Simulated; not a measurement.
# NaTe2Mo3: one candidate structure, part 2 of 2

Where does NaTe2Mo3 go from the start given, ScCo3B2 type (P6/mmm, No. 191)?

DFT PBE, scalar-relativistic, plane waves, PAW.

## 4. Rough relaxation on the coarse mesh

The input, input.yaml:

```yaml
crystal:
  lattice:
    - [5.6966751979, 0.0, 0.0]
    - [-2.848337599, 4.9334654385, 0.0]
    - [0.0, 0.0, 4.5157160887]
  atoms:
    - { symbol: Na, position: [0.0, 0.0, 0.0] }
    - { symbol: Te, position: [0.3333333333, 0.6666666667, 0.0] }
    - { symbol: Te, position: [0.6666666667, 0.3333333333, 0.0] }
    - { symbol: Mo, position: [0.5, 0.0, 0.5] }
    - { symbol: Mo, position: [0.5, 0.5, 0.5] }
    - { symbol: Mo, position: [0.0, 0.5, 0.5] }
basis:
  ecutwfc: 420
kpoints:
  mp_grid: { grid: [6, 6, 4] }
hamiltonian:
  xc: pbe
scf:
  occupations: { method: gaussian, width: 0.1 }
  lower_state_search: "off"
output:
  forces: true
  stress: true
  eigenvalues: true
relax:
  adjacent_minimum: "off"
  f_tol: 0.04
  max_steps: 70
  cell: { stress_tol: 0.4 }
```

Command:

```
$ dft run input.yaml --threads 1 --pin off --max-ram 2560MiB --backend cpu --events-out ev --progress --plain --runs-dir out
```

Log (excerpt; [...] marks lines left out):

```text
Warning: RAYON_NUM_THREADS=1 ignored (pool sized by the plan → 1); use --threads N
[...]
Pseudopotentials: kind: paw
Pseudopotential: Na, paw, valence charge 9, recommended cutoff 420 eV (normal), Na.paw
Pseudopotential: Te, paw, valence charge 16, recommended cutoff 420 eV (normal), Te.paw
Pseudopotential: Mo, paw, valence charge 14, recommended cutoff 420 eV (normal), Mo.paw
Functional definition: PBE
[...]
Crystal: 6 atoms, lattice volume = 126.911 Å³
[...]
    - [5.696675197905691, 2.8867666150238943e-11, 0.0]
    - [-2.848337598977845, 4.9334654384806385, 0.0]
    - [0.0, 0.0, 4.5157160887]
  atoms:
    - { symbol: Na, position: [0.0, 0.0, 0.0] }
    - { symbol: Te, position: [0.33333333333333337, 0.6666666666666667, 0.0] }
    - { symbol: Te, position: [0.6666666666666667, 0.33333333333333326, 0.0] }
    - { symbol: Mo, position: [0.49999999999999994, 0.0, 0.49999999999999994] }
    - { symbol: Mo, position: [0.5, 0.5, 0.49999999999999994] }
    - { symbol: Mo, position: [5.551115123125783e-17, 0.49999999999999994, 0.49999999999999994] }
```

Run time: 18 s. Hardware: 1 thread of Arm Neoverse V2, shared host; peak memory 0.44 GiB.

Relaxation path:

```csv
step,E - E(step 1) (eV/cell),largest force component (eV/Å),pressure (GPa),volume (Å³)
1,0.0000,0.0000,-0.18,126.91
2,0.0000,0.0000,-0.18,126.91
```

Step 1 is the start. Step 2 repeats the geometry before it on a plane-wave basis chosen anew for that cell, so its energy need not be comparable with the rows above.

|  | before | after | change |
| --- | --- | --- | --- |
| a (Å) | 5.697 | 5.697 | 0.0 % |
| b (Å) | 5.697 | 5.697 | 0.0 % |
| c (Å) | 4.516 | 4.516 | 0.0 % |
| volume (Å³/atom) | 21.15 | 21.15 | 0.0 % |
| shortest distance (Å) | 2.793 | 2.793 | 0.0 % |
| space group (0.01 Å) | P6/mmm | P6/mmm | same |

The run keeps the 24 symmetry operations of the start, so it could not have lowered the symmetry.

## 5. Relaxing cell and atoms

input.yaml: that of step 4 with these lines changed.

```diff
@@ -15,3 +15,3 @@
 kpoints:
-  mp_grid: { grid: [6, 6, 4] }
+  mp_grid: { grid: [12, 12, 8] }
 hamiltonian:
@@ -20,3 +20,2 @@
   occupations: { method: gaussian, width: 0.1 }
-  lower_state_search: "off"
 output:
@@ -27,4 +26,4 @@
   adjacent_minimum: "off"
-  f_tol: 0.04
-  max_steps: 70
-  cell: { stress_tol: 0.4 }
+  f_tol: 0.01
+  max_steps: 80
+  cell: { stress_tol: 0.05 }
```

Command:

```
$ dft run input.yaml --threads 1 --pin off --max-ram 2560MiB --backend cpu --events-out ev --progress --plain --runs-dir out
```

Log:

```text
Warning: RAYON_NUM_THREADS=1 ignored (pool sized by the plan → 1); use --threads N
[... 10 set-up lines as earlier in the session ...]
Crystal: 6 atoms, lattice volume = 126.911 Å³
Basis set: ecut = 420 eV, 2487 PW (Γ), exchange–correlation on 80×80×64 points (8 copies of the dense FFT grid, shifted against one another)
Bands: 50, of which v1, the nominal top of the filled ones, is band 42 counted from 1 (41 counted from 0)
[... 2 set-up lines as earlier in the session ...]
k-points: 95 of 1152
[... 10 set-up lines as earlier in the session ...]
SCF iter   1: F=—  HF=-30311.026907 eV  |F-HF|=—  |Δ(HF+E_count)|=         —  Δρ=6.46e-3  dr2=1.21e-1  ethr=1.77e-3  ⟨swp⟩=6.8  Hψ=17352  notcnv=0
preconditioner: auto → Kerker (q_TF=auto, 2.542 Å⁻¹)  [metal: Δε(μ)=0.009 eV  Ē_g=5.622 eV  σ=0.100 eV  W_gap=0.05  n_scr=26 (ndim 8)  ℏωp=18.4 eV  f_vac=0.008  D(μ)=5.66/eV (n_scr^D=46)]
SCF iter   2: F=—  HF=-30311.013493 eV  |F-HF|=—  |Δ(HF+E_count)|=   1.34e-2  Δρ=3.40e-3  dr2=3.88e-2  ethr=1.46e-4  ⟨swp⟩=1.1  Hψ=5527  notcnv=0
SCF iter   3: F=—  HF=-30311.006936 eV  |F-HF|=—  |Δ(HF+E_count)|=   6.56e-3  Δρ=6.18e-4  dr2=1.13e-3  ethr=4.68e-5  ⟨swp⟩=2.0  Hψ=5858  notcnv=0
SCF iter   4: F=—  HF=-30311.006722 eV  |F-HF|=—  |Δ(HF+E_count)|=   2.13e-4  Δρ=1.71e-4  dr2=4.83e-5  ethr=1.36e-6  ⟨swp⟩=2.0  Hψ=6031  notcnv=0
SCF iter   5: F=—  HF=-30311.006734 eV  |F-HF|=—  |Δ(HF+E_count)|=   1.12e-5  Δρ=5.80e-5  dr2=8.50e-6  ethr=5.83e-8  ⟨swp⟩=2.0  Hψ=6322  notcnv=0
SCF iter   6: F=—  HF=-30311.006733 eV  |F-HF|=—  |Δ(HF+E_count)|=   1.10e-6  Δρ=2.58e-5  dr2=1.48e-6  ethr=1.02e-8  ⟨swp⟩=2.1  Hψ=8097  notcnv=0
SCF iter   7: F=—  HF=-30311.006732 eV  |F-HF|=—  |Δ(HF+E_count)|=   2.96e-7  Δρ=1.23e-5  dr2=2.75e-7  ethr=1.79e-9  ⟨swp⟩=2.0  Hψ=8134  notcnv=0
SCF iter   8: F=-30311.006732 eV  HF=-30311.006732 eV  |F-HF|=5.33e-9  |Δ(HF+E_count)|=   6.65e-8  Δρ=3.32e-6  dr2=3.06e-8  ethr=1.20e-10  ⟨swp⟩=9.4  Hψ=19823  notcnv=0
SCF 1 converged in 8 iterations: F = -30311.006732 eV  dr2 = 3.06e-8
relax step   1: F+E_penalty+E_count = -30311.00673224 eV  Δ(F+E_penalty+E_count) = +0.000e0 eV  max|allowed force component| = 2.120e-18 eV/Å  Δτ_max = 0.0000 Å  P = -0.218 GPa  Ω = 126.911 Å³  (8 SCF iters, dr2 threshold 1.00e-7 eV, accepted)
Crystal: 6 atoms, lattice volume = 126.307 Å³
Basis set: ecut = 420 eV, 2439 PW (Γ), exchange–correlation on 80×80×64 points (8 copies of the dense FFT grid, shifted against one another)
[... 2 set-up lines as earlier in the session ...]
iter 1 solved again at ethr=1.12e-7 eV; its pass at ethr=3.10e-3 eV (dr2=9.29e-5 eV) is discarded
SCF iter   1: F=—  HF=-30311.006764 eV  |F-HF|=—  |Δ(HF+E_count)|=         —  Δρ=2.42e-4  dr2=1.06e-4  ethr=1.12e-7  ⟨swp⟩=3.1  Hψ=20962  notcnv=0
preconditioner: auto → Kerker (q_TF=auto, 2.544 Å⁻¹)  [metal: Δε(μ)=0.011 eV  Ē_g=5.690 eV  σ=0.100 eV  W_gap=0.06  n_scr=26 (ndim 8)  ℏωp=18.4 eV  f_vac=0.003  D(μ)=5.46/eV (n_scr^D=46)]
SCF iter   2: F=—  HF=-30311.006765 eV  |F-HF|=—  |Δ(HF+E_count)|=   9.55e-7  Δρ=1.51e-4  dr2=4.89e-5  ethr=1.12e-7  ⟨swp⟩=1.0  Hψ=4750  notcnv=0
SCF iter   3: F=—  HF=-30311.006753 eV  |F-HF|=—  |Δ(HF+E_count)|=   1.20e-5  Δρ=2.73e-5  dr2=2.90e-6  ethr=5.89e-8  ⟨swp⟩=2.0  Hψ=6118  notcnv=0
SCF iter   4: F=—  HF=-30311.006752 eV  |F-HF|=—  |Δ(HF+E_count)|=   7.13e-7  Δρ=1.57e-5  dr2=8.22e-7  ethr=3.49e-9  ⟨swp⟩=2.2  Hψ=8188  notcnv=0
iter 5 did not close the SCF: its close was put off for the readings that it lacked (scf_convergence_deferred on its scf_iter line)
SCF iter   5: F=-30311.006752 eV  HF=-30311.006752 eV  |F-HF|=3.64e-8  |Δ(HF+E_count)|=   2.04e-7  Δρ=5.25e-6  dr2=8.52e-8  ethr=9.91e-10  ⟨swp⟩=2.0  Hψ=5914  notcnv=0
SCF iter   6: F=-30311.006752 eV  HF=-30311.006752 eV  |F-HF|=2.59e-9  |Δ(HF+E_count)|=   1.73e-8  Δρ=1.80e-6  dr2=8.56e-9  ethr=1.03e-10  ⟨swp⟩=3.3  Hψ=16871  notcnv=0
SCF 2 converged in 6 iterations: F = -30311.006752 eV  dr2 = 8.56e-9
relax step   2: F+E_penalty+E_count = -30311.00675179 eV  Δ(F+E_penalty+E_count) = -1.955e-5 eV  max|allowed force component| = 4.240e-18 eV/Å  Δτ_max = 0.0000 Å  P = +0.292 GPa  Ω = 126.307 Å³  energy of the carried Pulay correction = +1.170e-4 eV  (6 SCF iters, dr2 threshold 1.45e-7 eV, rejected (line search))
Crystal: 6 atoms, lattice volume = 126.642 Å³
iter 1 solved again at ethr=3.26e-8 eV; its pass at ethr=3.10e-3 eV (dr2=2.71e-5 eV) is discarded
SCF iter   1: F=—  HF=-30311.006980 eV  |F-HF|=—  |Δ(HF+E_count)|=         —  Δρ=1.29e-4  dr2=3.12e-5  ethr=3.26e-8  ⟨swp⟩=3.3  Hψ=21478  notcnv=0
preconditioner: auto → Kerker (q_TF=auto, 2.543 Å⁻¹)  [metal: Δε(μ)=0.013 eV  Ē_g=5.677 eV  σ=0.100 eV  W_gap=0.07  n_scr=26 (ndim 8)  ℏωp=18.4 eV  f_vac=0.004  D(μ)=5.48/eV (n_scr^D=46)]
SCF iter   2: F=—  HF=-30311.006994 eV  |F-HF|=—  |Δ(HF+E_count)|=   1.40e-5  Δρ=8.09e-5  dr2=1.43e-5  ethr=3.26e-8  ⟨swp⟩=1.0  Hψ=4752  notcnv=0
SCF iter   3: F=—  HF=-30311.006985 eV  |F-HF|=—  |Δ(HF+E_count)|=   9.20e-6  Δρ=1.50e-5  dr2=7.64e-7  ethr=1.73e-8  ⟨swp⟩=2.0  Hψ=6102  notcnv=0
SCF iter   4: F=—  HF=-30311.006987 eV  |F-HF|=—  |Δ(HF+E_count)|=   2.20e-6  Δρ=8.37e-6  dr2=2.20e-7  ethr=9.20e-10  ⟨swp⟩=2.1  Hψ=8181  notcnv=0
SCF iter   5: F=—  HF=-30311.006987 eV  |F-HF|=—  |Δ(HF+E_count)|=   5.17e-8  Δρ=2.62e-6  dr2=2.00e-8  ethr=2.65e-10  ⟨swp⟩=2.0  Hψ=5914  notcnv=0
SCF iter   6: F=—  HF=-30311.006987 eV  |F-HF|=—  |Δ(HF+E_count)|=   3.10e-9  Δρ=9.04e-7  dr2=2.35e-9  ethr=2.41e-11  ⟨swp⟩=2.1  Hψ=6086  notcnv=0
SCF iter   7: F=—  HF=-30311.006987 eV  |F-HF|=—  |Δ(HF+E_count)|=  3.64e-12  Δρ=3.28e-7  dr2=2.41e-10  ethr=2.83e-12  ⟨swp⟩=2.0  Hψ=5932  notcnv=0
SCF iter   8: F=-30311.006987 eV  HF=-30311.006987 eV  |F-HF|=1.46e-11  |Δ(HF+E_count)|=  1.82e-11  Δρ=1.06e-7  dr2=2.11e-11  ethr=1.00e-12  ⟨swp⟩=5.4  Hψ=15983  notcnv=0
SCF 3 converged in 8 iterations: F = -30311.006987 eV  dr2 = 2.11e-11
relax step   3: F+E_penalty+E_count = -30311.00698724 eV  Δ(F+E_penalty+E_count) = -2.550e-4 eV  max|allowed force component| = 5.782e-18 eV/Å  Δτ_max = 0.0000 Å  P = +0.003 GPa  Ω = 126.642 Å³  energy of the carried Pulay correction = +5.183e-5 eV  (8 SCF iters, accepted)
Initial wavefunctions: pseudopotential atomic-orbital guess (no wavefunctions were taken with the density)
iter 1 solved again at ethr=9.67e-8 eV; its pass at ethr=3.10e-3 eV (dr2=8.03e-5 eV) is discarded
SCF iter   1: F=—  HF=-30311.006916 eV  |F-HF|=—  |Δ(HF+E_count)|=         —  Δρ=3.51e-6  dr2=2.26e-9  ethr=9.67e-8  ⟨swp⟩=4.0  Hψ=31033  notcnv=0
eigensolver tolerance schedule: the retry pair's looser diagonalisation over-reported the residual by 35467.14 of it (diagonalisation noise at an unbounded share of the residual, at the tolerance the schedule requests for it); recorded, not acted on — ethr = c·dr2/N_el stays at c = 1.0e-1
SCF iter   2: F=—  HF=-30311.006933 eV  |F-HF|=—  |Δ(HF+E_count)|=   1.64e-5  Δρ=1.86e-6  dr2=6.70e-10  ethr=2.73e-12  ⟨swp⟩=3.8  Hψ=13244  notcnv=0
SCF iter   3: F=—  HF=-30311.006933 eV  |F-HF|=—  |Δ(HF+E_count)|=  7.86e-10  Δρ=3.69e-7  dr2=6.42e-11  ethr=1.00e-12  ⟨swp⟩=2.0  Hψ=8661  notcnv=0
iter 4 did not close the SCF: its close was put off for the readings that it lacked (scf_convergence_deferred on its scf_iter line)
SCF iter   4: F=-30311.006933 eV  HF=-30311.006933 eV  |F-HF|=7.28e-12  |Δ(HF+E_count)|=    0.00e0  Δρ=1.55e-7  dr2=1.09e-11  ethr=1.00e-12  ⟨swp⟩=1.0  Hψ=4750  notcnv=0
iter 5 did not close the SCF: its close was put off for the readings that it lacked (scf_convergence_deferred on its scf_iter line)
SCF iter   5: F=-30311.006933 eV  HF=-30311.006933 eV  |F-HF|=7.28e-12  |Δ(HF+E_count)|=  7.28e-12  Δρ=3.28e-8  dr2=1.44e-12  ethr=1.00e-12  ⟨swp⟩=1.0  Hψ=4750  notcnv=0
iter 6 did not close the SCF: its close was put off for the readings that it lacked (scf_convergence_deferred on its scf_iter line)
SCF iter   6: F=-30311.006933 eV  HF=-30311.006933 eV  |F-HF|=0.00e0  |Δ(HF+E_count)|=  3.64e-12  Δρ=1.29e-8  dr2=3.88e-13  ethr=1.00e-12  ⟨swp⟩=1.0  Hψ=4750  notcnv=0
iter 7 did not close the SCF: its close was put off for the readings that it lacked (scf_convergence_deferred on its scf_iter line)
SCF iter   7: F=-30311.006933 eV  HF=-30311.006933 eV  |F-HF|=7.28e-12  |Δ(HF+E_count)|=  3.64e-12  Δρ=6.47e-9  dr2=6.18e-14  ethr=1.00e-12  ⟨swp⟩=1.0  Hψ=4750  notcnv=0
SCF iter   8: F=-30311.006933 eV  HF=-30311.006933 eV  |F-HF|=7.28e-12  |Δ(HF+E_count)|=  7.28e-12  Δρ=3.92e-9  dr2=9.79e-15  ethr=1.00e-12  ⟨swp⟩=2.4  Hψ=11155  notcnv=0
SCF 4 converged in 8 iterations: F = -30311.006933 eV  dr2 = 9.79e-15
relax step   4: F+E_penalty+E_count = -30311.00693270 eV  Δ(F+E_penalty+E_count) = +5.454e-5 eV  max|allowed force component| = 3.180e-18 eV/Å  Δτ_max = 0.0000 Å  P = +0.003 GPa  Ω = 126.642 Å³  stress off target by 1.74e-2 GPa  SCF on the basis re-selected at this cell (its energy is not comparable with the rows above)  (8 SCF iters)
basis re-selected at this cell: Δ(F+E_penalty+E_count) = +5.454e-5 eV, ΔP = +0.000 GPa vs the last step (what re-selecting the basis moved, of the pressure what is left beyond the Pulay correction that the steps carried, after the strain that the cell walked since its last selection, with what the two solves' SCF thresholds leave and, on support functions, any second-order correction that the steps lacked; it is no measure of the basis error at this ecutwfc). This SCF's stress stands 1.74e-2 GPa from its target on what of the cell is left free (relax.cell.stress_tol is 5.00e-2 GPa) and its largest allowed force component is 3.18e-18 eV/Å (relax.f_tol is 1.00e-2 eV/Å): within both
SCF converged after 8 iterations
Free energy (F): -30311.006933 eV
Harris-Foulkes:  -30311.006933 eV  (|F-HF|=7.28e-12)
Internal energy: -30310.979516 eV  (E = F + TS)
E sigma→0 (E₀):  -30310.993224 eV
Entropy (-TS):   -0.027417 eV (-4.569 meV/atom)
Fermi energy:    13.723758 eV
--- Per-component energies (eV) ---
  E_band       = -991.472958
  E_kinetic    = 1809.713972
  E_local      = -6849.947610  (includes V_loc(G=0)·N_el)
  E_nonlocal   = -69.980804
  E_hartree    = 3150.259862
  E_xc         = -836.964407
  E_vxc        = -944.365230  (∫ρ·V_xc dr)
  E_paw        = -19195.991263  (= ΣΔE_a)
  E_vpaw       = -1237.412706  (= ΣTr[D̂ρ^β])
  E_aug_tail   = -0.000298  (compensation charges beyond the density's cutoff)
  E_ewald      = -8318.068968
  E_smearing   = -0.027417  (= −TS)
  E_closure    = 0.000000  (closes the sum)
  Σ components = -30311.006933   (vs F -30311.006933, Δ=0.00e0)
--- Forces (eV/Å), atoms counted from 1 ---
  atom   1  Na    -0.00000000     0.00000000     0.00000000
  atom   2  Te     0.00000000    -0.00000000     0.00000000
  atom   3  Te     0.00000000     0.00000000     0.00000000
  atom   4  Mo     0.00000000    -0.00000000     0.00000000
  atom   5  Mo    -0.00000000    -0.00000000     0.00000000
  atom   6  Mo     0.00000000     0.00000000     0.00000000
  max |Σ_I F_I| component: 1.73e-18 eV/Å
--- Stress (GPa, compression-positive) ---
       -0.004100      -0.000000       0.000000
        0.000000      -0.004100       0.000000
        0.000000       0.000000       0.017413
  P = ⅓ Tr σ = 0.0031 GPa (0.031 kbar)
--- Band table (eV; the first three rows and the last of 95) ---
  k-point 0: bands = ["-47.2508", "-47.1441", "-47.1441", "-38.2776", "-24.1963", "-24.1963", "-24.1915", "-24.1915", "-24.1816", "-24.1801", "-24.1749", "-24.1749", "-24.1674", "-24.1674", "-21.9050", "-21.4677", "-21.4088", "-21.4088", "-21.3133", "-21.3133", "-20.9615", "-20.9615", "-20.9125", "-10.2279", "-10.2279", "-10.1507", "-0.2356", "2.6160", "7.3463", "7.5076", "7.5076", "9.1990", "9.5906", "10.9005", "11.2445", "11.2445", "11.2989", "11.2989", "11.9366", "11.9366", "14.6482", "14.6482", "14.8268", "15.0593", "15.0593", "16.4258", "17.1125", "17.1125", "17.4609", "17.9719"]
  k-point 1: bands = ["-47.2507", "-47.1441", "-47.1441", "-38.2776", "-24.1959", "-24.1959", "-24.1895", "-24.1895", "-24.1812", "-24.1789", "-24.1748", "-24.1748", "-24.1686", "-24.1686", "-21.9081", "-21.4683", "-21.4073", "-21.4073", "-21.3176", "-21.3176", "-20.9611", "-20.9611", "-20.9125", "-10.2279", "-10.2279", "-10.1511", "-0.1424", "2.4911", "7.6517", "7.6517", "7.6747", "8.3806", "10.0880", "10.7224", "10.7224", "10.9797", "11.2405", "11.2405", "12.6879", "12.6879", "14.5933", "14.5933", "14.7968", "15.0503", "15.0503", "16.2097", "16.2097", "16.7377", "17.1079", "17.4615"]
  k-point 2: bands = ["-47.2506", "-47.1441", "-47.1441", "-38.2776", "-24.1954", "-24.1954", "-24.1839", "-24.1838", "-24.1838", "-24.1746", "-24.1746", "-24.1723", "-24.1715", "-24.1715", "-21.9155", "-21.4696", "-21.4038", "-21.4038", "-21.3280", "-21.3280", "-20.9603", "-20.9603", "-20.9124", "-10.2280", "-10.2280", "-10.1520", "0.1021", "2.2288", "7.3244", "8.0535", "8.0535", "8.5173", "10.1192", "10.1192", "10.4198", "11.1522", "11.2144", "11.2144", "13.7723", "13.7723", "14.5089", "14.5089", "14.6444", "14.6444", "14.7264", "15.1935", "15.1935", "15.6451", "16.8587", "17.4628"]
  k-point 94: bands = ["-47.1975", "-47.1975", "-47.1441", "-38.2776", "-24.2042", "-24.1889", "-24.1889", "-24.1770", "-24.1760", "-24.1760", "-24.1736", "-24.1711", "-24.1711", "-24.1650", "-21.5600", "-21.5600", "-21.4074", "-21.4074", "-21.3430", "-21.2322", "-21.1333", "-21.0500", "-21.0500", "-10.2286", "-10.2286", "-10.1530", "1.1647", "1.1647", "7.6977", "7.7696", "7.7696", "9.4672", "9.4672", "11.7059", "11.8016", "12.0772", "12.0772", "12.5471", "12.5471", "12.6559", "12.9398", "13.2464", "13.6856", "13.6856", "14.1261", "14.1261", "15.3018", "15.3018", "15.8025", "17.2128"]
--- Relaxed structure (3 steps of the walk, 2 accepted, 1 SCFs on fresh bases) ---
  F+E_penalty+E_count = -30311.00693270 eV   max|allowed force component| = 3.180e-18 eV/Å   (the final SCF, on the basis selected at the relaxed cell)
  cell:  # Å, volume = 126.6419 Å³
    - [5.6908838804253, 2.883831913404073e-11, 0.0]
    - [-2.8454419402376243, 4.928450010421254, 0.0]
    - [0.0, 0.0, 4.515308399750562]
  atoms:
    - { symbol: Na, position: [-1.227151485658553e-36, -5.760827059044513e-37, 0.0] }
    - { symbol: Te, position: [0.3333333333333333, 0.6666666666666667, 0.0] }
    - { symbol: Te, position: [0.6666666666666667, 0.3333333333333333, 0.0] }
    - { symbol: Mo, position: [0.5, 4.0389678347315804e-28, 0.5] }
    - { symbol: Mo, position: [0.5, 0.5, 0.5] }
    - { symbol: Mo, position: [-5.551115123125783e-17, 0.5, 0.5] }
```

It took 2.6 min on 1 thread of Arm Neoverse V2, shared host; peak memory 0.68 GiB.

Relaxation path:

```
step  E - E(step 1) (eV/cell)  largest force component (eV/Å)  pressure (GPa)  volume (Å³)
   1                   0.0000                          0.0000           -0.22       126.91
   2                   0.0000                          0.0000            0.29       126.31
   3                  -0.0003                          0.0000            0.00       126.64
   4                  -0.0002                          0.0000            0.00       126.64
```

Step 1 is the start. Step 4 repeats the geometry before it on a plane-wave basis chosen anew for that cell, so its energy need not be comparable with the rows above. Step 2 was tried and not accepted.

|  | before | after | change |
| --- | --- | --- | --- |
| a (Å) | 5.697 | 5.691 | -0.1 % |
| b (Å) | 5.697 | 5.691 | -0.1 % |
| c (Å) | 4.516 | 4.515 | 0.0 % |
| volume (Å³/atom) | 21.15 | 21.11 | -0.2 % |
| shortest distance (Å) | 2.793 | 2.792 | 0.0 % |
| space group (0.01 Å) | P6/mmm | P6/mmm | same |

Forces and stress were held to the start's 24 operations: a distortion of lower symmetry was not tested.

## 6. Results

What follows sums up all 2 parts. Changes of volume or cell count from the first structure of part 1.

Formation energies count from the elements, computed with the same settings in runs not shown here.

```
                          quantity                                                                       value
                              cell  a = 5.691 Å, b = 5.691 Å, c = 4.515 Å, α = 90.00°, β = 90.00°, γ = 120.00°
                       space group                                                            P6/mmm (No. 191)
                            volume                                                               21.11 Å³/atom
                   gap on the mesh                                                                none (metal)
formation energy from the elements                                                              +0.568 eV/atom
```

**Reading.** The space group stayed P6/mmm, and from the first guess the volume went from 21.40 to 21.11 Å³/atom. The formation energy of +0.57 eV/atom is positive, so the elements lie lower than this structure; another structure of the compound can lie lower. The runs treat Te without spin-orbit coupling.
